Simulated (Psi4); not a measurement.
# AlF3 (SMILES F[Al](F)F): B3LYP/6-31G(d) (spherical functions)

Aim: the energy change on altering one bond length of AlF3 at B3LYP/6-31G* (spherical functions), from 2 runs. 

The calculation is run with Psi4 1.11.

## Step 1: The structure to begin with

AlF3: 4 atoms, total charge 0, spin state singlet. As SMILES, `F[Al](F)F`. The shape is that of a PBE0-D4/def2-TZVP optimisation.

Bond lengths: F1–Al2 1.629 Å, Al2–F3 1.629 Å, Al2–F4 1.629 Å. Angles: F1–Al2–F3 120.0°, F1–Al2–F4 120.0°, F3–Al2–F4 120.0°.

## Step 2: A single-point energy at B3LYP/6-31G(d) (spherical functions)

Contents of alf3.py:

```python
import psi4

psi4.set_memory('2200 MB')
psi4.set_num_threads(1)
psi4.core.set_output_file('psi4.out', False)

m = psi4.geometry("""
0 1
F      1.62404953    -1.36549720     2.23019808
Al     0.00000000    -0.00001890     0.00000000
F     -2.72260402    -1.15751394    -0.85058463
F      1.09855449     2.52303004    -1.37957566
units au
symmetry c1
""")

psi4.set_options({
    'basis': '6-31G*',
    'puream': True,
    'e_convergence': 1e-09,
    'd_convergence': 1e-08,
    'scf_type': 'pk',
    'dft_radial_points': 99,
    'dft_spherical_points': 590,
})

result, w = psi4.energy('b3lyp', molecule=m, return_wfn=True)
psi4.oeprop(w, 'MULLIKEN_CHARGES', 'DIPOLE', 'MAYER_INDICES', title='B3LYP')
print(f'total energy {result:.8f} hartree = {result * 27.211386:.5f} eV')
for k, v in sorted(psi4.core.scalar_variables().items()):
    print(f'{k:45s} {v:18.10f}')
```

Run with:

```console
$ python alf3.py
```

psi4.out:

```text
[...]
  Running in c1 symmetry.
[...]
  Nuclear repulsion =  159.600526173030318
[...]
  Multiplicity = 1
[...]
  Nalpha       = 20
  Nbeta        = 20
[...]
    Number of basis functions: 60
[...]
   @RKS iter   1:  -541.98020485513086   -6.86923e-01   1.25958e-02 ADIIS/DIIS
[...]
   @RKS iter   9:  -542.16325074292274   -8.29914e-12   1.68592e-09 DIIS
[...]
    Orbital Energies [Eh]
    ---------------------
    Doubly Occupied:
       1A    -56.098764     2A    -24.678578     3A    -24.678578
       4A    -24.678571     5A     -4.196155     6A     -2.753133
       7A     -2.747210     8A     -2.747210     9A     -1.169286
      10A     -1.156682    11A     -1.156681    12A     -0.499730
      13A     -0.456233    14A     -0.456233    15A     -0.437104
      16A     -0.422811    17A     -0.422811    18A     -0.413630
      19A     -0.413629    20A     -0.396890
[...]
  @RKS Final Energy:  -542.16325074292274
   => Energetics <=
    Nuclear Repulsion Energy =            159.6005261730303175
    One-Electron Energy =               -1074.5034290522853553
    Two-Electron Energy =                 413.3585141966789820
    DFT Exchange-Correlation Energy =     -40.6188620603467001
    Empirical Dispersion Energy =           0.0000000000000000
    VV10 Nonlocal Energy =                  0.0000000000000000
    Total Energy =                       -542.1632507429227417
[...]
 Multipole Moments:
 ------------------------------------------------------------------------------------
     Multipole            Electronic (a.u.)      Nuclear  (a.u.)        Total (a.u.)
 ------------------------------------------------------------------------------------
 L = 1.  Multiply by 2.5417464519 to convert [e a0] to [Debye]
 Dipole X            :          0.0000009            0.0000000            0.0000009
 Dipole Y            :         -0.0000342           -0.0000037           -0.0000379
 Dipole Z            :         -0.0000177           -0.0000019           -0.0000196
 Magnitude           :                                                    0.0000427
[...]
  Mulliken Charges: (a.u.)
   Center  Symbol    Alpha    Beta     Spin     Total
       1     F     4.72524  4.72524  0.00000 -0.45048
       2    AL     5.82429  5.82429  0.00000  1.35143
       3     F     4.72524  4.72524  0.00000 -0.45048
       4     F     4.72524  4.72524  0.00000 -0.45048
   Total alpha = 20.00000, Total beta = 20.00000, Total charge =  0.00000
  Mayer Bond Indices:
[...]
```

On the terminal:

```text
total energy -542.16325074 hartree = -14753.01349 eV
CURRENT ENERGY                                   -542.1632507429
CURRENT REFERENCE ENERGY                         -542.1632507429
DD SOLVATION ENERGY                                 0.0000000000
DFT FUNCTIONAL TOTAL ENERGY                      -542.1632507429
DFT TOTAL ENERGY                                 -542.1632507429
DFT VV10 ENERGY                                     0.0000000000
DFT XC ENERGY                                     -40.6188620603
GRID ELECTRONS ALPHA                               19.9999998948
GRID ELECTRONS BETA                                19.9999998948
GRID ELECTRONS TOTAL                               39.9999997896
NUCLEAR REPULSION ENERGY                          159.6005261730
ONE-ELECTRON ENERGY                             -1074.5034290523
PCM POLARIZATION ENERGY                             0.0000000000
PE ENERGY                                           0.0000000000
SCF ITERATION ENERGY                             -542.1632507429
SCF ITERATIONS                                      9.0000000000
SCF TOTAL ENERGY                                 -542.1632507429
TWO-ELECTRON ENERGY                               413.3585141967
XC GRID RADIAL POINTS                              99.0000000000
XC GRID SPHERICAL POINTS                          590.0000000000
XC GRID TOTAL POINTS                           225710.0000000000
```

It took 15 s on 1 thread of Intel Xeon at 2.50GHz (Skylake/Cascade Lake), shared host; peak memory 0.56 GiB.

## Step 3: The distorted shape: energy and gradient at B3LYP/6-31G(d) (spherical functions)

Contents of job.json:

```json
{
 "schema_name": "qcschema_input",
 "schema_version": 1,
 "molecule": {
  "schema_name": "qcschema_molecule",
  "schema_version": 2,
  "symbols": ["F", "Al", "F", "F"],
  "geometry": [2.98528351, -0.78677802, 2.65546961, 1.36123398, 0.57870028, 0.42527153, -2.72260402, -1.15751394, -0.85058463, 2.45978847, 3.10174922, -0.95430413],
  "molecular_charge": 0,
  "molecular_multiplicity": 1,
  "fix_symmetry": "c1"
 },
 "driver": "gradient",
 "model": {
  "method": "b3lyp",
  "basis": "6-31G*"
 },
 "keywords": {
  "puream": true,
  "e_convergence": 1e-09,
  "d_convergence": 1e-08,
  "scf_type": "pk",
  "dft_radial_points": 99,
  "dft_spherical_points": 590,
  "scf_properties": ["DIPOLE", "MULLIKEN_CHARGES", "WIBERG_LOWDIN_INDICES"]
 }
}
```

Run with:

```console
$ psi4 --qcschema job.json -n 1 --memory 2200MB
```

stdout:

```text
[...]
  Running in c1 symmetry.
[...]
  Nuclear repulsion =  140.694585762327875
[...]
  Multiplicity = 1
[...]
  Nalpha       = 20
  Nbeta        = 20
[...]
    Number of basis functions: 60
[...]
   @RKS iter   1:  -541.78995085423617   -7.22062e-01   1.35564e-02 ADIIS/DIIS
[...]
   @RKS iter  12:  -542.03746190241066   -6.82121e-13   4.28882e-09 DIIS
[...]
    Orbital Energies [Eh]
    ---------------------
    Doubly Occupied:
       1A    -56.173706     2A    -24.713480     3A    -24.713474
       4A    -24.602849     5A     -4.260225     6A     -2.817239
       7A     -2.811558     8A     -2.811374     9A     -1.197766
      10A     -1.189217    11A     -1.031470    12A     -0.521496
      13A     -0.484914    14A     -0.460739    15A     -0.460509
      16A     -0.444533    17A     -0.437659    18A     -0.337768
      19A     -0.304440    20A     -0.303721
[...]
  @RKS Final Energy:  -542.03746190241066
   => Energetics <=
    Nuclear Repulsion Energy =            140.6945857623278755
    One-Electron Energy =               -1036.3232368868602862
    Two-Electron Energy =                 394.0924859860677429
    DFT Exchange-Correlation Energy =     -40.5012967639459163
    Empirical Dispersion Energy =           0.0000000000000000
    VV10 Nonlocal Energy =                  0.0000000000000000
    Total Energy =                       -542.0374619024106551
[...]
 Multipole Moments:
 ------------------------------------------------------------------------------------
     Multipole            Electronic (a.u.)      Nuclear  (a.u.)        Total (a.u.)
 ------------------------------------------------------------------------------------
 L = 1.  Multiply by 2.5417464519 to convert [e a0] to [Debye]
 Dipole X            :          0.7873047            0.0671954            0.8545001
 Dipole Y            :          0.3346867            0.0285639            0.3632507
 Dipole Z            :          0.2459514            0.0209911            0.2669425
 Magnitude           :                                                    0.9661158
[...]
  Mulliken Charges: (a.u.)
   Center  Symbol    Alpha    Beta     Spin     Total
       1     F     4.71221  4.71221  0.00000 -0.42441
       2    AL     5.84923  5.84923  0.00000  1.30153
       3     F     4.72635  4.72635  0.00000 -0.45271
       4     F     4.71221  4.71221  0.00000 -0.42441
   Total alpha = 20.00000, Total beta = 20.00000, Total charge = -0.00000
  Wiberg Bond Indices using Orthogonal Lowdin Orbitals:
[...]
  -Total Gradient:
     Atom            X                  Y                   Z
    ------   -----------------  -----------------  -----------------
       1        0.001858290463     0.004442567030    -0.002479586455
       2        0.072704418569     0.030909665091     0.022712776230
       3       -0.077393237909    -0.032902828312    -0.024178889994
       4        0.002790967366    -0.002466246481     0.003933306114
[...]
```

The result, in JSON:

```text
{
 "driver": "gradient",
 "model": {
  "method": "b3lyp",
  "basis": "6-31G*"
 },
 "success": true,
 "return_result": [0.0018582904625420588, 0.0044425670300122025, -0.002479586454913113, 0.07270441856912266, 0.030909665091432087, 0.022712776229586965, -0.07739323790943861, -0.03290282831170452, -0.024178889993623193, 0.002790967365834271, -0.002466246481161949, 0.00393330611436217],
 "properties": {
  "calcinfo_nbasis": 60,
  "calcinfo_nmo": 60,
  "calcinfo_nalpha": 20,
  "calcinfo_nbeta": 20,
  "calcinfo_natom": 4,
  "nuclear_repulsion_energy": 140.69458576232788,
  "return_energy": -542.0374619024107,
  "return_gradient": [0.0018582904625420588, 0.0044425670300122025, -0.002479586454913113, 0.07270441856912266, 0.030909665091432087, 0.022712776229586965, -0.07739323790943861, -0.03290282831170452, -0.024178889993623193, 0.002790967365834271, -0.002466246481161949, 0.00393330611436217],
  "scf_one_electron_energy": -1036.3232368868603,
  "scf_two_electron_energy": 394.09248598606774,
  "scf_xc_energy": -40.501296763945916,
  "scf_dipole_moment": [0.8545000806642822, 0.3632506635498809, 0.26694249013048454],
  "scf_total_energy": -542.0374619024107,
  "scf_total_gradient": [0.0018582904625420588, 0.0044425670300122025, -0.002479586454913113, 0.07270441856912266, 0.030909665091432087, 0.022712776229586965, -0.07739323790943861, -0.03290282831170452, -0.024178889993623193, 0.002790967365834271, -0.002466246481161949, 0.00393330611436217],
  "scf_iterations": 12
 }
}
```

Run time: 20 s. Hardware: 1 thread of Intel Xeon at 2.50GHz (Skylake/Cascade Lake), shared host; peak memory 0.53 GiB.

## Step 4: What came out

At B3LYP/6-31G* (spherical functions):

| quantity | value |
| --- | --- |
| first shape: total energy | -542.16325 Eh |
| first shape: dipole moment | 0.00 D |
| first shape: HOMO energy | -10.80 eV |
| first shape: LUMO energy | -1.56 eV |
| first shape: HOMO–LUMO gap | 9.24 eV |
| distorted shape: total energy | -542.03746 Eh |
| distorted shape: dipole moment | 2.46 D |
| distorted shape: HOMO energy | -8.26 eV |
| distorted shape: LUMO energy | -3.62 eV |
| distorted shape: HOMO–LUMO gap | 4.65 eV |
| distorted shape: largest force on an atom | 4.500 eV/Å |
| energy change with the Al2–F3 bond stretched from 1.629 to 2.443 Å | 3.423 eV |

In words: With the Al2–F3 bond stretched from 1.629 to 2.443 Å the energy rises by 3.42 eV (79 kcal/mol). The first shape isn't relaxed at this level, so the change isn't measured from a minimum. Mulliken charges (first shape) run from -0.45 on F1 to +1.35 on Al2. Mulliken charges (distorted shape) run from -0.45 on F3 to +1.30 on Al2; they depend strongly on the basis.
